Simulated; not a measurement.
# LuTe3: what a guessed cell relaxes into, part 2 of 2

Aim: relax a trial structure of LuTe3 and see where it ends.

DFT PBE, scalar-relativistic, plane waves, PAW.

**4. Relaxation on the finer mesh**

The end of the coarse run is made exact in the group found at a tolerance of 0.06 Å and reduced to its primitive cell.

The input, input.yaml:

```yaml
crystal:
  lattice:
    - [5.7647701268, 0.0, 0.0]
    - [0.0, 5.7647701268, 0.0]
    - [0.0, 0.0, 5.7647701268]
  atoms:
    - { symbol: Lu, position: [0.0, 0.0, 0.0] }
    - { symbol: Te, position: [0.5, 0.0, 0.0] }
    - { symbol: Te, position: [0.0, 0.5, 0.0] }
    - { symbol: Te, position: [0.0, 0.0, 0.5] }
basis:
  ecutwfc: 420
kpoints:
  mp_grid: { grid: [8, 8, 8] }
hamiltonian:
  xc: pbe
scf:
  occupations: { method: gaussian, width: 0.1 }
output:
  forces: true
  stress: true
  eigenvalues: true
relax:
  adjacent_minimum: "off"
  f_tol: 0.01
  max_steps: 80
  cell: { stress_tol: 0.05 }
```

Command:

```bash
dft run input.yaml --threads 1 --pin off --max-ram 2560MiB --backend cpu --events-out ev --progress --plain --runs-dir out
```

Log (excerpt; [...] marks lines left out):

```text
Warning: RAYON_NUM_THREADS=1 ignored (pool sized by the plan → 1); use --threads N
[...]
Pseudopotentials: kind: paw
Pseudopotential: Lu, paw, valence charge 25, recommended cutoff 420 eV (normal), Lu.paw
Pseudopotential: Te, paw, valence charge 16, recommended cutoff 420 eV (normal), Te.paw
Functional definition: PBE
[...]
Crystal: 4 atoms, lattice volume = 191.578 Å³
Basis set: ecut = 420 eV, 3743 PW (Γ), exchange–correlation on 80×80×80 points (8 copies of the dense FFT grid, shifted against one another)
Bands: 44, of which v1, the nominal top of the filled ones, is band 37 counted from 1 (36 counted from 0)
Symmetry: 48 space group operations
Space group: Pm-3m (ITA 221), of the structure as read, at distance tolerance 5.8e-5 Å
k-points: 35 of 512
[...]
SCF iter   1: F=—  HF=-35673.295323 eV  |F-HF|=—  |Δ(HF+E_count)|=         —  Δρ=1.60e-3  dr2=1.48e-2  ethr=1.77e-3  ⟨swp⟩=7.9  Hψ=6629  notcnv=0  defer=19
[...]
--- Stress (GPa, compression-positive) ---
       -0.009469       0.000000       0.000000
        0.000000      -0.009469       0.000000
        0.000000       0.000000      -0.009469
  P = ⅓ Tr σ = -0.0095 GPa (-0.095 kbar)
--- Band table (eV; the first three rows and the last of 35) ---
[...]
--- Relaxed structure (2 steps of the walk, 2 accepted, 1 SCFs on fresh bases) ---
  F+E_penalty+E_count = -35673.29733940 eV   max|allowed force component| = 4.043e-30 eV/Å   (the final SCF, on the basis selected at the relaxed cell)
  cell:  # Å, volume = 193.2957 Å³
    - [5.781946416106672, -6.419766481290786e-35, 0.0]
    - [-6.419766481290786e-35, 5.781946416106672, 0.0]
    - [0.0, 0.0, 5.781946416106672]
  atoms:
    - { symbol: Lu, position: [-1.3230117873757301e-46, -3.3866569676842854e-47, 1.899059981879039e-48] }
    - { symbol: Te, position: [0.5, 2.183916044616333e-47, 9.495299909395194e-48] }
    - { symbol: Te, position: [5.760542960543957e-47, 0.5, 9.495299909395194e-48] }
    - { symbol: Te, position: [3.7348179643621095e-47, 1.0444829900334711e-47, 0.5] }
```

It took 35 s on 1 thread of Intel Xeon 6975P-C (Granite Rapids), shared host; peak memory 0.62 GiB.

Step by step:

```csv
step,energy from step 1 (eV/cell),largest force component (eV/Å),pressure (GPa),volume (Å³)
1,0.0000,0.0000,0.23,191.58
2,-0.0010,0.0000,-0.01,193.30
3,-0.0012,0.0000,-0.01,193.30
```

Step 1 is the start. Step 3 repeats the geometry before it on a plane-wave basis chosen anew for that cell, so its energy need not be comparable with the rows above.

|  | before | after | change |
| --- | --- | --- | --- |
| a (Å) | 5.765 | 5.782 | +0.3 % |
| b (Å) | 5.765 | 5.782 | +0.3 % |
| c (Å) | 5.765 | 5.782 | +0.3 % |
| volume (Å³/atom) | 47.89 | 48.32 | +0.9 % |
| shortest distance (Å) | 2.882 | 2.891 | +0.3 % |
| space group (0.01 Å) | Pm-3m | Pm-3m | same |

Forces and stress were held to the start's 48 operations: a distortion of lower symmetry was not tested.

**5. Variant: n_extra_bands 2**

The input, input.yaml:

```yaml
crystal:
  lattice:
    - [5.7819464161, 0.0, 0.0]
    - [0.0, 5.7819464161, 0.0]
    - [0.0, 0.0, 5.7819464161]
  atoms:
    - { symbol: Lu, position: [0.0, 0.0, 0.0] }
    - { symbol: Te, position: [0.5, 0.0, 0.0] }
    - { symbol: Te, position: [0.0, 0.5, 0.0] }
    - { symbol: Te, position: [0.0, 0.0, 0.5] }
basis:
  ecutwfc: 420
kpoints:
  mp_grid: { grid: [8, 8, 8] }
hamiltonian:
  xc: pbe
scf:
  occupations: { method: gaussian, width: 0.1 }
  n_extra_bands: 2
output:
  forces: true
  eigenvalues: true
  stress: true
```

Command:

```bash
dft run input.yaml --threads 1 --pin off --max-ram 2560MiB --backend cpu --events-out ev --progress --plain --runs-dir out
```

Log (excerpt; [...] marks lines left out):

```text
Warning: RAYON_NUM_THREADS=1 ignored (pool sized by the plan → 1); use --threads N
scf.n_extra_bands = 2 over 37 filled bands (N_el = 73.0): the run solves 39 bands
[...]
[... 4 set-up lines as earlier in the session ...]
[...]
Crystal: 4 atoms, lattice volume = 193.296 Å³
Basis set: ecut = 420 eV, 3791 PW (Γ), exchange–correlation on 80×80×80 points (8 copies of the dense FFT grid, shifted against one another)
Bands: 39, of which v1, the nominal top of the filled ones, is band 37 counted from 1 (36 counted from 0)
[... 2 set-up lines as earlier in the session ...]
k-points: 35 of 512
[...]
SCF iter   1: F=—  HF=-35673.295808 eV  |F-HF|=—  |Δ(HF+E_count)|=         —  Δρ=1.55e-3  dr2=1.37e-2  ethr=1.77e-3  ⟨swp⟩=6.7  Hψ=5971  notcnv=0
[...]
SCF iter   6: F=-35673.297339 eV  HF=-35673.297339 eV  |F-HF|=1.88e-8  |Δ(HF+E_count)|=   3.50e-8  Δρ=4.23e-6  dr2=3.24e-8  ethr=1.37e-10  ⟨swp⟩=10.0  Hψ=9266  notcnv=0
[...]
SCF converged after 6 iterations
Free energy (F): -35673.297339 eV
[...]
E sigma→0 (E₀):  -35673.283721 eV
Entropy (-TS):   -0.027236 eV (-6.809 meV/atom)
Fermi energy:    4.208691 eV
[...]
--- Forces (eV/Å), atoms counted from 1 ---
  atom   1  Lu    -0.00000000     0.00000000     0.00000000
  atom   2  Te    -0.00000000    -0.00000000     0.00000000
  atom   3  Te     0.00000000     0.00000000     0.00000000
  atom   4  Te     0.00000000     0.00000000    -0.00000000
[...]
--- Stress (GPa, compression-positive) ---
       -0.009439      -0.000000       0.000000
        0.000000      -0.009439       0.000000
        0.000000       0.000000      -0.009439
  P = ⅓ Tr σ = -0.0094 GPa (-0.094 kbar)
--- Band table (eV; the first three rows and the last of 35) ---
[...]
```

Run time: 9.3 s. Hardware: 1 thread of Intel Xeon 6975P-C (Granite Rapids), shared host; peak memory 0.59 GiB.

| run | ending | energy change | pressure (GPa) | gap (eV) | force (eV/Å) | cycles | time |
| --- | --- | --- | --- | --- | --- | --- | --- |
| step 4 | converged | 0 | 0.0 | 0.00 | 0.00 | - | 35 s |
| variant | converged | 0.0 meV/atom | 0.0 | 0.00 | 0.00 | 6 | 9.3 s |

With the changed band count the energy agrees within 0.5 meV/atom.

**6. Outcome**

This closing draws on all 2 parts. Changes of volume or cell count from the first structure of part 1.

| quantity | value |
| --- | --- |
| symmetry at the end (tolerance 0.05 Å) | space group Pm-3m (No. 221) |
| conventional cell | a = 5.782 Å, b = 5.782 Å, c = 5.782 Å, α = 90.00°, β = 90.00°, γ = 90.00° |
| volume | 48.32 Å³/atom |
| energy over the elements | -0.25 eV/atom |
| gap on the mesh | none (metal) |

What this shows: The space group Pm-3m (No. 221) is kept, and the volume per atom grows by 33.0 % from the first guess. It lies below the elements, which doesn't yet make it stable: competing phases were not computed in this session. No finished test with a distortion of lower symmetry is shown, so the end may be a saddle point. The runs treat Lu, Te without spin-orbit coupling.
